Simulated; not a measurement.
# YP (CsCl type): Wannier functions and tight-binding models, part 3 of 3

Aim: build maximally localised Wannier functions for YP (CsCl type) from several sets of trial orbitals, and check spreads and centres, and how well the models interpolate the bands. The runs, in order: PBE, anion s p, 6×6×6; PBE, anion s p, 4×4×4; PBE, anion p, 6×6×6; PBE, metal d and anion p, 6×6×6; PBE, metal d and anion p, disentangled, 6×6×6; PBE, metal d, 6×6×6; r2SCAN, anion s p, 6×6×6; r2SCAN, metal d and anion p, 6×6×6; r2SCAN, anion p, 6×6×6 (level, trial orbitals, Wannier mesh).

Plane waves, PAW. The steps go on from the part before.

**7. PBE, metal d, 6×6×6**

input.yaml

```yaml
crystal:
  lattice:
    - [3.4760620265, 0.0, 0.0]
    - [0.0, 3.4760620265, 0.0]
    - [0.0, 0.0, 3.4760620265]
  atoms:
    - { symbol: "Y", position: [0.0, 0.0, 0.0] }
    - { symbol: P, position: [0.5, 0.5, 0.5] }
kpoints:
  mp_grid: { grid: [6, 6, 6] }
  band_path:
    path:
      - [[0.0, 0.0, 0.0], [-9.50109080819e-88, 0.5, 2.308562977407e-36], [0.5, 0.5, -9.23425190963e-36], [0.0, 0.0, 0.0], [0.5, 0.5, 0.5], [-9.50109080819e-88, 0.5, 2.308562977407e-36]]
      - [[0.5, 0.5, 0.5], [0.5, 0.5, -9.23425190963e-36]]
    npoints: 10
hamiltonian:
  xc: pbe
scf:
  occupations: { method: fermi_dirac, width: 0.02 }
  n_extra_bands: 6
output:
  forces: false
  stress: false
  eigenvalues: true
  wannier:
    kmesh: [6, 6, 6]
    projections: [{ species: "Y", l: d, shell: 4 }]
    minimise: true
    write_hr: true
    conv_tol: 1.0e-08
    max_iter: 3000
  write_density: true
  write_potential: true
  elf: true
  volumetric_format: npy
```

Launch:

```console
$ dft run input.yaml --threads 4 --pin off --max-ram 3686MiB --backend cpu --events-out ev --progress --plain --runs-dir out
```

The program printed, cut to the lines that bear on the results:

```text
Warning: RAYON_NUM_THREADS=4 ignored (pool sized by the plan → 4); use --threads N
scf.n_extra_bands = 6 over 8 filled bands (N_el = 16.0): the run solves 14 bands
[...]
Pseudopotentials: kind: paw
Pseudopotential: Y, paw, valence charge 11, recommended cutoff 420 eV (normal), Y.paw
Pseudopotential: P, paw, valence charge 5, recommended cutoff 420 eV (normal), P.paw
Functional definition: PBE
[...]
Crystal: 2 atoms, lattice volume = 42.001 Å³
[...]
E sigma→0 (E₀):  -4606.548754 eV
Entropy (-TS):   -0.000828 eV (-0.414 meV/atom)
Fermi energy:    11.216637 eV
[...]
--- Band table (eV; the first three rows and the last of 20) ---
  k-point 0: bands = ["-31.6850", "-11.5059", "-11.5059", "-11.5059", "-0.0376", "10.3022", "10.3022", "11.3333", "11.3333", "11.3333", "15.1177", "15.1177", "15.1177", "15.2892"]
[...]
Wannier search: line search 1 of at most 3000: gauge-dependent spread (as the search counts it) 1.1047849 Å², largest recent change 4.3e-2 Å² and fall left 5.7e-5 Å² against conv_tol 1.0e-8 Å², 0 stops escaped
```

It took 1.3 s on 4 threads of Arm Neoverse V1, shared host; peak memory 0.3 GiB.

wannier.win names the bands that the functions span: combinations of 6-13 (counted from 1; 8 are filled by count, though the bands overlap). Combinations are drawn from entangled bands, so such a model needn't follow any one band.

The head of wannier.spreads.toml:

```toml
omega_i_ang2 = 22.54057297621447
omega_d_ang2 = 0.000000000000000000000021036457651750317
omega_od_ang2 = 1.1047042212106934
omega_total_ang2 = 23.645277197425163
least_projectability = 0.3088134537574196
b_vectors_match_mmn = true
n_iter = 8
converged = true
rejected_fitted_steps = 0
```

The functions (centres in Å, on-site energies from the highest level of the last filled band):

```csv
n,x,y,z,spread (Å²),on-site (eV),nearest atoms,distance (Å)
1,0.000,0.000,0.000,4.034,0.715,Y1,0.00
2,0.000,0.000,0.000,5.192,1.025,Y1,0.00
3,0.000,0.000,0.000,5.192,1.025,Y1,0.00
4,0.000,0.000,0.000,4.036,0.712,Y1,0.00
5,0.000,0.000,0.000,5.192,1.025,Y1,0.00
```

The largest hoppings ⟨m, 0|H|n, R⟩, one of each Hermitian pair (signs follow the phases of the functions):

| m | n | R | distance (Å) | t (eV) |
| --- | --- | --- | --- | --- |
| 2 | 2 | 0 0 1 | 3.48 | 0.725 |
| 3 | 3 | 0 0 1 | 3.48 | 0.725 |
| 3 | 3 | 0 1 0 | 3.48 | 0.725 |
| 2 | 2 | 1 0 0 | 3.48 | 0.725 |
| 5 | 5 | 0 1 0 | 3.48 | 0.725 |
| 5 | 5 | 1 0 0 | 3.48 | 0.725 |
| 1 | 1 | 0 0 1 | 3.48 | -0.676 |
| 4 | 4 | 1 0 0 | 3.48 | -0.616 |
| 4 | 4 | 0 1 0 | 3.48 | -0.616 |
| 1 | 1 | 1 0 0 | 3.48 | -0.495 |
| 1 | 1 | 0 1 0 | 3.48 | -0.495 |
| 4 | 4 | 1 1 0 | 4.92 | 0.466 |
| 4 | 4 | 1 -1 0 | 4.92 | 0.466 |
| 4 | 4 | 0 0 1 | 3.48 | -0.435 |

Interpolated bands at the corners of the path, eV from the highest level of the last filled band:

| point | e1 | e2 | e3 | e4 | e5 |
| --- | --- | --- | --- | --- | --- |
| Γ | -1.03 | -1.03 | 3.78 | 3.78 | 3.78 |
| X | -4.69 | -1.14 | -1.14 | 0.08 | 4.33 |
| M | -0.82 | 1.82 | 1.82 | 2.74 | 5.64 |
| Γ | -1.03 | -1.03 | 3.78 | 3.78 | 3.78 |
| R | -4.44 | -4.44 | -4.44 | 5.79 | 5.79 |
| X | -4.69 | -1.14 | -1.14 | 0.08 | 4.33 |
| R | -4.44 | -4.44 | -4.44 | 5.79 | 5.79 |
| M | -0.82 | 1.82 | 1.82 | 2.74 | 5.64 |

Along the path each interpolated band stays within 1.72, 1.72, 1.60, 1.17, 1.13 eV of the nearest computed level, from the lowest band up.

Misses of an eV or more mean that the model does not follow those bands.

**8. r2SCAN, anion s p, 6×6×6**

input.yaml, as its differences from that of step 7:

```diff
@@ -16,3 +16,3 @@
 hamiltonian:
-  xc: pbe
+  xc: r2scan
 scf:
@@ -26,3 +26,3 @@
     kmesh: [6, 6, 6]
-    projections: [{ species: "Y", l: d, shell: 4 }]
+    projections: [{ species: P, l: s, shell: 3 }, { species: P, l: p, shell: 3 }]
     minimise: true
@@ -31,5 +31 @@
     max_iter: 3000
-  write_density: true
-  write_potential: true
-  elf: true
-  volumetric_format: npy
```

Launch:

```console
$ dft run input.yaml --threads 4 --pin off --max-ram 3686MiB --backend cpu --events-out ev --progress --plain --runs-dir out
```

The program printed, cut to the lines that bear on the results:

```text
Warning: RAYON_NUM_THREADS=4 ignored (pool sized by the plan → 4); use --threads N
scf.n_extra_bands = 6 over 8 filled bands (N_el = 16.0): the run solves 14 bands
[...]
[... 1 set-up line as earlier in the session ...]
Pseudopotential: Y, paw, valence charge 11, recommended cutoff 500 eV (meta_gga), Y.paw
Pseudopotential: P, paw, valence charge 5, recommended cutoff 500 eV (meta_gga), P.paw
Functional definition: r2SCAN
[...]
Crystal: 2 atoms, lattice volume = 42.001 Å³
[...]
E sigma→0 (E₀):  -4621.376857 eV
Entropy (-TS):   -0.002459 eV (-1.229 meV/atom)
Fermi energy:    11.321039 eV
[...]
--- Band table (eV; the first three rows and the last of 20) ---
  k-point 0: bands = ["-33.3153", "-12.4705", "-12.4705", "-12.4705", "-0.5498", "10.5309", "10.5309", "11.3291", "11.3291", "11.3291", "15.3523", "15.3523", "15.3523", "16.1492"]
[...]
Wannier search: line search 1 of at most 3000: gauge-dependent spread (as the search counts it) 2.8160556 Å², largest recent change 1.6e-1 Å² and fall left 3.0e-4 Å² against conv_tol 1.0e-8 Å², 0 stops escaped
```

Wall time 2.5 s (4 threads of Arm Neoverse V1, shared host); peak memory 0.37 GiB.

wannier.win names the bands that the functions span: 5, combinations of 6-10 (counted from 1; 8 are filled by count, though the bands overlap). Combinations are drawn from entangled bands, so such a model needn't follow any one band.

The head of wannier.spreads.toml:

```toml
omega_i_ang2 = 8.769003927796604
omega_d_ang2 = 0.000994152104180076
omega_od_ang2 = 1.556715244654996
omega_total_ang2 = 10.32671332455578
least_projectability = 0.7461682244539424
b_vectors_match_mmn = true
n_iter = 42
converged = true
rejected_fitted_steps = 0
```

The functions (centres in Å, on-site energies from the highest level of the last filled band):

```csv
n,x,y,z,spread (Å²),on-site (eV),nearest atoms,distance (Å)
1,1.374,1.374,1.374,2.529,-4.826,P2,0.63
2,1.629,1.629,2.332,2.599,-4.573,P2,0.61
3,2.332,1.629,1.629,2.599,-4.574,P2,0.61
4,1.629,2.332,1.629,2.599,-4.573,P2,0.61
```

Along the path each interpolated band stays within 0.02, 0.35, 0.48, 0.15 eV of the nearest computed level, from the lowest band up.

**9. r2SCAN, metal d and anion p, 6×6×6**

input.yaml, as its differences from that of step 8:

```diff
@@ -26,3 +26,3 @@
     kmesh: [6, 6, 6]
-    projections: [{ species: P, l: s, shell: 3 }, { species: P, l: p, shell: 3 }]
+    projections: [{ species: "Y", l: d, shell: 4 }, { species: P, l: p, shell: 3 }]
     minimise: true
```

Launch:

```console
$ dft run input.yaml --threads 4 --pin off --max-ram 3686MiB --backend cpu --events-out ev --progress --plain --runs-dir out
```

The program printed, cut to the lines that bear on the results:

```text
Warning: RAYON_NUM_THREADS=4 ignored (pool sized by the plan → 4); use --threads N
scf.n_extra_bands = 6 over 8 filled bands (N_el = 16.0): the run solves 14 bands
[...]
[... 4 set-up lines as earlier in the session ...]
[...]
Crystal: 2 atoms, lattice volume = 42.001 Å³
[...]
E sigma→0 (E₀):  -4621.376857 eV
Entropy (-TS):   -0.002459 eV (-1.229 meV/atom)
Fermi energy:    11.321039 eV
[...]
--- Band table (eV; the first three rows and the last of 20) ---
  k-point 0: bands = ["-33.3153", "-12.4705", "-12.4705", "-12.4705", "-0.5498", "10.5309", "10.5309", "11.3291", "11.3291", "11.3291", "15.3523", "15.3523", "15.3523", "16.1492"]
[...]
Wannier search: line search 1 of at most 3000: gauge-dependent spread (as the search counts it) 2.0372828 Å², largest recent change 4.1e-1 Å² and fall left 6.0e-4 Å² against conv_tol 1.0e-8 Å², 0 stops escaped
```

It took 2.7 s on 4 threads of Arm Neoverse V1, shared host; peak memory 0.4 GiB.

wannier.win names the bands that the functions span: combinations of 6-16 (counted from 1; 8 are filled by count, though the bands overlap). Combinations are drawn from entangled bands, so such a model needn't follow any one band.

The head of wannier.spreads.toml:

```toml
omega_i_ang2 = 19.927447034222723
omega_d_ang2 = 0.0000000000000000000000005188664940969739
omega_od_ang2 = 2.0361965314560173
omega_total_ang2 = 21.96364356567874
least_projectability = 0.3040673214559845
b_vectors_match_mmn = true
n_iter = 8
converged = true
rejected_fitted_steps = 0
```

The functions (centres in Å, on-site energies from the highest level of the last filled band):

```csv
n,x,y,z,spread (Å²),on-site (eV),nearest atoms,distance (Å)
1,0.000,0.000,0.000,2.806,1.916,Y1,0.00
2,0.000,0.000,0.000,2.973,2.982,Y1,0.00
3,0.000,0.000,0.000,2.973,2.982,Y1,0.00
4,0.000,0.000,0.000,2.808,1.918,Y1,0.00
5,0.000,0.000,0.000,2.973,2.982,Y1,0.00
6,1.738,1.738,1.738,2.475,-1.234,P2,0.00
7,1.738,1.738,1.738,2.478,-1.227,P2,0.00
8,1.738,1.738,1.738,2.478,-1.227,P2,0.00
```

Along the path each interpolated band stays within 0.07, 0.07, 0.07, 0.93, 1.38, 1.61, 0.60, 0.60 eV of the nearest computed level, from the lowest band up.

Misses of an eV or more mean that the model does not follow those bands.

**10. r2SCAN, anion p, 6×6×6**

input.yaml, as its differences from that of step 9:

```diff
@@ -26,3 +26,3 @@
     kmesh: [6, 6, 6]
-    projections: [{ species: "Y", l: d, shell: 4 }, { species: P, l: p, shell: 3 }]
+    projections: [{ species: P, l: p, shell: 3 }]
     minimise: true
@@ -31 +31,5 @@
     max_iter: 3000
+  write_density: true
+  write_potential: true
+  elf: true
+  volumetric_format: npy
```

Launch:

```console
$ dft run input.yaml --threads 4 --pin off --max-ram 3686MiB --backend cpu --events-out ev --progress --plain --runs-dir out
```

The program printed, cut to the lines that bear on the results:

```text
Warning: RAYON_NUM_THREADS=4 ignored (pool sized by the plan → 4); use --threads N
scf.n_extra_bands = 6 over 8 filled bands (N_el = 16.0): the run solves 14 bands
[...]
[... 4 set-up lines as earlier in the session ...]
[...]
Crystal: 2 atoms, lattice volume = 42.001 Å³
[...]
E sigma→0 (E₀):  -4621.376857 eV
Entropy (-TS):   -0.002459 eV (-1.229 meV/atom)
Fermi energy:    11.321039 eV
[...]
--- Band table (eV; the first three rows and the last of 20) ---
  k-point 0: bands = ["-33.3153", "-12.4705", "-12.4705", "-12.4705", "-0.5498", "10.5309", "10.5309", "11.3291", "11.3291", "11.3291", "15.3523", "15.3523", "15.3523", "16.1492"]
[...]
Wannier search: line search 1 of at most 3000: gauge-dependent spread (as the search counts it) 0.1024520 Å², largest recent change 2.9e-3 Å² and fall left 7.0e-7 Å² against conv_tol 1.0e-8 Å², 0 stops escaped
```

It took 2.4 s on 4 threads of Arm Neoverse V1, shared host; peak memory 0.37 GiB.

wannier.win names the bands that the functions span: combinations of 6-10 (counted from 1; 8 are filled by count, though the bands overlap). Combinations are drawn from entangled bands, so such a model needn't follow any one band.

The head of wannier.spreads.toml:

```toml
omega_i_ang2 = 10.179768398820194
omega_d_ang2 = 0.000000000000000000000329050870221463
omega_od_ang2 = 0.10245118466633218
omega_total_ang2 = 10.282219583486526
least_projectability = 0.6920001115002065
b_vectors_match_mmn = true
n_iter = 7
converged = true
rejected_fitted_steps = 0
```

The functions (centres in Å, on-site energies from the highest level of the last filled band):

| n | x | y | z | spread (Å²) | on-site (eV) | nearest atoms | distance (Å) |
| --- | --- | --- | --- | --- | --- | --- | --- |
| 1 | 1.738 | 1.738 | 1.738 | 3.427 | -2.728 | P2 | 0.00 |
| 2 | 1.738 | 1.738 | 1.738 | 3.427 | -2.728 | P2 | 0.00 |
| 3 | 1.738 | 1.738 | 1.738 | 3.427 | -2.728 | P2 | 0.00 |

Along the path each interpolated band stays within 0.36, 0.47, 0.14 eV of the nearest computed level, from the lowest band up.

**11. All runs side by side**

```
                                          run  functions  total spread (Å²)  invariant part (Å²)  mean spread (Å²)  largest miss of a band (eV)   time
                        PBE, anion s p, 6×6×6          4             10.663                9.104             2.666                         0.58  1.4 s
                        PBE, anion s p, 4×4×4          4              9.326                7.837             2.332                         0.61    1 s
                          PBE, anion p, 6×6×6          3             10.601               10.500             3.534                         0.57  1.2 s
              PBE, metal d and anion p, 6×6×6          8             22.413               20.316             2.802                         1.48  2.1 s
PBE, metal d and anion p, disentangled, 6×6×6          8             20.068               18.375             2.509                         0.89  2.2 s
                          PBE, metal d, 6×6×6          5             23.645               22.541             4.729                         1.72  1.3 s
                     r2SCAN, anion s p, 6×6×6          4             10.327                8.769             2.582                         0.48  2.5 s
           r2SCAN, metal d and anion p, 6×6×6          8             21.964               19.927             2.745                         1.61  2.7 s
                       r2SCAN, anion p, 6×6×6          3             10.282               10.180             3.427                         0.47  2.4 s
```

**12. Outcome**

The summary covers parts 1 to 3.

```
                                                   quantity                                 value
                        total spread, PBE, anion s p, 6×6×6             10.66 Å² over 4 functions
                        total spread, PBE, anion s p, 4×4×4              9.33 Å² over 4 functions
                          total spread, PBE, anion p, 6×6×6             10.60 Å² over 3 functions
              total spread, PBE, metal d and anion p, 6×6×6             22.41 Å² over 8 functions
total spread, PBE, metal d and anion p, disentangled, 6×6×6             20.07 Å² over 8 functions
                          total spread, PBE, metal d, 6×6×6             23.65 Å² over 5 functions
                     total spread, r2SCAN, anion s p, 6×6×6             10.33 Å² over 4 functions
           total spread, r2SCAN, metal d and anion p, 6×6×6             21.96 Å² over 8 functions
                       total spread, r2SCAN, anion p, 6×6×6             10.28 Å² over 3 functions
                                   centres of the first set  0.61 to 0.63 Å from the nearest atom
```

In words: With PBE, anion s p, 6×6×6 the 4 functions move off the atoms, with a mean spread of 2.67 Å²; 85 % of the total is gauge invariant. The total spread goes from 9.33 Å² on 4×4×4 to 10.66 Å² on 6×6×6: finite differences in k understate it on coarse meshes, while the largest miss of a band goes from 0.61 to 0.58 eV. On one set and mesh the functional gives 10.66 (PBE), 10.33 (r2SCAN) Å². The disentangled models miss some band by up to 0.9 eV, which may lie outside their frozen windows.
